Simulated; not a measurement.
# Ta4W: from a guess to a relaxed structure, part 2 of 2

The task: take a trial cell of Ta4W to zero force and stress.

DFT PBE, scalar-relativistic, plane waves, PAW. Earlier steps stand in the parts before.

### Step 4. The same system, input altered

File input.yaml:

```yaml
crystal:
  lattice:
    - [-1.6394818, 1.6394818, 8.2702159]
    - [1.6394818, -1.6394818, 8.2702159]
    - [1.6394818, 1.6394818, -8.2702159]
  atoms:
    - { symbol: Ta, position: [0.596189, 0.596189, 0.0] }
    - { symbol: Ta, position: [0.199596, 0.199596, 0.0] }
    - { symbol: Ta, position: [0.800404, 0.800404, 0.0] }
    - { symbol: Ta, position: [0.403811, 0.403811, 0.0] }
    - { symbol: W, position: [0.0, 0.0, 0.0] }
basis:
  ecutwfc: 420
kpoints:
  mp_grid: { grid: [16, 16, 16] }
hamiltonian:
  xc: pbe
scf:
  occupations: { method: gaussian, width: 0.1 }
  max_iter: 100
output:
  forces: true
  eigenvalues: true
  stress: true
total_charge: 0.5
```

Launch:

```console
> dft run input.yaml --threads 1 --pin off --max-ram 3072MiB --backend cpu --events-out ev --progress --plain --runs-dir out
```

Output:

```text
Warning: RAYON_NUM_THREADS=1 ignored (pool sized by the plan → 1); use --threads N
basis.fft_grid_basis auto: the FFT boxes are laid along the combinations [[1, 0, 1], [0, 1, 1], [0, 0, 1]] of the cell's own vectors, 3.279, 3.279 and 8.589 Å long. The dense box has 24×24×60 points. Along the cell's own vectors, as sized, it would have 60×60×60, 6.25 times as many. Of the 16 symmetry operations that the crystal satisfies within crystal.symmetry.tolerance (time reversal apart; of a slab, those that keep its plane) the dense box along the cell's own vectors carries 16, and the one as laid loses 12 of those. basis.fft_grid_basis: typed keeps the cell's own vectors: state it where this run's energies or levels are differenced outside the engine with another run's, or held beside a run that keeps those vectors.
Engine: dft, aarch64-unknown-linux-gnu
Pseudopotentials: kind: paw
Pseudopotential: Ta, paw, valence charge 13, recommended cutoff 420 eV (normal), Ta.paw
Pseudopotential: W, paw, valence charge 14, recommended cutoff 420 eV (normal), W.paw
Functional definition: PBE
  parameter kappa = 0.804
  parameter beta = 0.06672455060314922
  exchange = pbe_x(kappa = kappa, mu = beta*pi^2/3)
  correlation = pbe_c(beta = beta)
Crystal: 5 atoms, lattice volume = 88.918 Å³
Basis set: ecut = 420 eV, 1775 PW (Γ), FFT grids on a1+a3, a2+a3, a3, exchange–correlation on 48×48×120 points (8 copies of the dense FFT grid, shifted against one another)
Bands: 40, of which v1, the nominal top of the filled ones, is band 33 counted from 1 (32 counted from 0)
Symmetry: 16 space group operations
Space group: I4/mmm (ITA 139), of the structure as read, at distance tolerance 4.5e-5 Å
k-points: 349 of 4096
Non-local potential: Ta, projectors of the file, l = 0: 3, l = 1: 2, l = 2: 2, l = 3: 1
Non-local potential: W, projectors of the file, l = 0: 3, l = 1: 2, l = 2: 2, l = 3: 1
PAW form: soft (Blöchl's): semilocal exchange-correlation on the pseudo side does not see the compensation charge
PAW one-centre angular grid: Ta, 590 points (default); XC on 64 Gauss nodes
PAW one-centre angular grid: W, 590 points (default); XC on 64 Gauss nodes
Initial density: superposition of atomic densities (neutral atoms scaled as one to the charged cell's electrons: chi_scale 0, normalization atom), corrected by the library's trained network
Initial wavefunctions: pseudopotential atomic-orbital guess
Functional: x = pbe(κ = 0.804, μ = 0.2195149727645171), c = pbe(β = 0.06672455060314922)
SCF iter   1: F=—  HF=-50123.668112 eV  |F-HF|=—  |Δ(HF+E_count)|=         —  Δρ=2.09e-2  dr2=2.48e0  ethr=1.77e-3  ⟨swp⟩=4.1  Hψ=52818  notcnv=0  defer=6
preconditioner: auto → Kerker (q_TF=auto, 2.593 Å⁻¹)  [metal: Δε(μ)=0.003 eV  Ē_g=4.349 eV  σ=0.100 eV  W_gap=0.01  n_scr=22 (ndim 8)  ℏωp=19.9 eV  f_vac=0.000  D(μ)=6.36/eV (n_scr^D=68)]
SCF iter   2: F=—  HF=-50123.531960 eV  |F-HF|=—  |Δ(HF+E_count)|=   1.36e-1  Δρ=1.01e-2  dr2=5.82e-1  ethr=1.77e-3  ⟨swp⟩=1.3  Hψ=16892  notcnv=0  defer=36
SCF iter   3: F=—  HF=-50123.485746 eV  |F-HF|=—  |Δ(HF+E_count)|=   4.62e-2  Δρ=1.35e-3  dr2=2.44e-3  ethr=8.89e-4  ⟨swp⟩=2.2  Hψ=15837  notcnv=0  defer=342
SCF iter   4: F=—  HF=-50123.485156 eV  |F-HF|=—  |Δ(HF+E_count)|=   5.90e-4  Δρ=2.14e-4  dr2=3.12e-5  ethr=3.72e-6  ⟨swp⟩=2.0  Hψ=17784  notcnv=0  defer=342
SCF iter   5: F=—  HF=-50123.485153 eV  |F-HF|=—  |Δ(HF+E_count)|=   2.09e-6  Δρ=3.05e-5  dr2=8.27e-7  ethr=4.76e-8  ⟨swp⟩=2.3  Hψ=20456  notcnv=0  defer=556
SCF iter   6: F=-50123.485153 eV  HF=-50123.485153 eV  |F-HF|=4.60e-9  |Δ(HF+E_count)|=   1.06e-8  Δρ=5.65e-6  dr2=2.17e-8  ethr=1.53e-10  ⟨swp⟩=10.9  Hψ=63215  notcnv=0
SCF 1 converged in 6 iterations: F = -50123.485153 eV  dr2 = 2.17e-8
SCF converged after 6 iterations
Free energy (F): -50123.485153 eV
Harris-Foulkes:  -50123.485153 eV  (|F-HF|=4.60e-9)
Internal energy: -50123.452776 eV  (E = F + TS)
E sigma→0 (E₀):  -50123.468965 eV
Entropy (-TS):   -0.032377 eV (-6.475 meV/atom)
Fermi energy:    18.906933 eV
--- Per-component energies (eV) ---
  E_band       = -527.063742
  E_kinetic    = 1899.932830
  E_local      = -2875.936772  (includes V_loc(G=0)·N_el)
  E_nonlocal   = 58.498562
  E_hartree    = 1006.076093
  E_xc         = -1134.111858
  E_vxc        = -1046.367036  (∫ρ·V_xc dr)
  E_paw        = -42147.621425  (= ΣΔE_a)
  E_vpaw       = -575.344913  (= ΣTr[D̂ρ^β])
  E_aug_tail   = 0.000516  (compensation charges beyond the density's cutoff)
  E_ewald      = -6930.290723
  E_smearing   = -0.032377  (= −TS)
  E_closure    = 0.000000  (closes the sum)
  E_deformation_potential = 13.815295  (in the stress; not in F)
  Σ components = -50123.485153   (vs F -50123.485153, Δ=0.00e0)
--- Forces (eV/Å), atoms counted from 1 ---
  atom   1  Ta    -0.00000000    -0.00000000    -0.10224090
  atom   2  Ta    -0.00000000     0.00000000    -0.01831843
  atom   3  Ta     0.00000000     0.00000000     0.01831843
  atom   4  Ta     0.00000000    -0.00000000     0.10224090
  atom   5  W      0.00000000    -0.00000000     0.00000000
  max |Σ_I F_I| component: 5.69e-19 eV/Å
--- Stress (GPa, compression-positive) ---
        5.363201      -0.000000      -0.000000
       -0.000000       5.363201      -0.000000
        0.000000      -0.000000       5.443121
  P = ⅓ Tr σ = 5.3898 GPa (53.898 kbar)
--- Band table (eV; the first three rows and the last of 349) ---
  k-point 0: bands = ["-54.1885", "-48.1564", "-48.1130", "-48.0599", "-47.9957", "-18.4651", "-18.4006", "-18.4006", "-14.9581", "-14.8196", "-14.8196", "-14.7521", "-14.6221", "-14.6138", "-14.6138", "-14.4094", "-14.4094", "-14.2218", "-14.1928", "-14.1928", "10.9908", "13.9325", "14.0724", "15.2652", "15.4947", "15.7359", "15.7540", "19.0048", "19.0749", "19.1619", "19.1619", "19.3336", "19.7411", "19.7411", "19.7972", "19.7972", "20.9764", "21.5213", "22.6949", "22.7053"]
  k-point 1: bands = ["-54.1881", "-48.1529", "-48.1113", "-48.0602", "-47.9980", "-18.4656", "-18.4067", "-18.4055", "-14.9534", "-14.8490", "-14.8327", "-14.7268", "-14.7166", "-14.6228", "-14.5223", "-14.4153", "-14.4090", "-14.2192", "-14.2169", "-14.1949", "11.1658", "14.0101", "14.1438", "15.3723", "15.5990", "15.8456", "15.8581", "18.5503", "18.6488", "19.0395", "19.0516", "19.3115", "19.6576", "19.7412", "20.1191", "20.2548", "21.5707", "21.8367", "21.9207", "22.0678"]
  k-point 2: bands = ["-54.1868", "-48.1431", "-48.1067", "-48.0611", "-48.0045", "-18.4661", "-18.4241", "-18.4198", "-14.9508", "-14.8991", "-14.8697", "-14.7819", "-14.6825", "-14.6484", "-14.4770", "-14.4321", "-14.4069", "-14.2709", "-14.2112", "-14.2009", "11.6677", "14.2511", "14.3676", "15.6873", "15.8948", "16.1569", "16.1636", "18.0558", "18.1799", "18.4958", "18.6563", "19.0466", "19.4571", "20.0183", "20.2810", "20.4680", "20.9029", "21.0061", "22.1978", "22.7215"]
  k-point 348: bands = ["-54.1885", "-48.1545", "-48.1172", "-48.0566", "-47.9966", "-18.4652", "-18.4006", "-18.4006", "-14.9188", "-14.8709", "-14.8144", "-14.8144", "-14.6267", "-14.6267", "-14.4811", "-14.3987", "-14.3987", "-14.2835", "-14.1958", "-14.1958", "11.7254", "11.9802", "14.9964", "15.0222", "15.9128", "15.9401", "16.7319", "17.1235", "19.1305", "19.1305", "19.4562", "19.5450", "19.5450", "20.3589", "20.7477", "20.7477", "20.9524", "20.9524", "21.3824", "21.4589"]
```

It took 53 s on 1 thread of Arm Neoverse V2, shared host; peak memory 0.96 GiB.

### Step 5. Checking the result

This run ends as converged. Convergence says nothing about whether the input makes sense.

In the input, total_charge is 0.5. The typed charge changes the electron count, so this is no longer the system that was meant.

The way back: delete total_charge (the default then holds).

| run | ending | energy change | pressure (GPa) | gap (eV) | force (eV/Å) | cycles | time |
| --- | --- | --- | --- | --- | --- | --- | --- |
| step 3 | converged | - | 0.0 | 0.00 | 0.00 | - | 2.2 min |
| altered | converged | not comparable | 5.4 | 0.00 | 0.10 | 6 | 53 s |

A change of charge puts the total energy on another scale; the pressure goes from 0.0 to 5.4 GPa and the largest force goes from 0.00 to 0.10 eV/Å. A charged periodic cell is neutralised by a uniform background, so its energy and pressure also depend on the cell's size.

### Step 6. Summary of results

What follows sums up all 2 parts.

| quantity | value |
| --- | --- |
| symmetry at the end (tolerance 0.05 Å) | space group I4/mmm (No. 139) |
| conventional cell | a = 3.279 Å, b = 3.279 Å, c = 16.540 Å, α = 90.00°, β = 90.00°, γ = 90.00° |
| volume | 17.78 Å³/atom |
| energy over the elements | -0.04 eV/atom |
| gap on the mesh | none (metal) |

What this shows: The space group I4/mmm (No. 139) is kept, at nearly the size of the first guess. The formation energy of this structure is too near zero to say whether it is bound against the elements. No finished test with a distortion of lower symmetry is shown, so the end may be a saddle point. Spin-orbit coupling is left out for Ta, W.
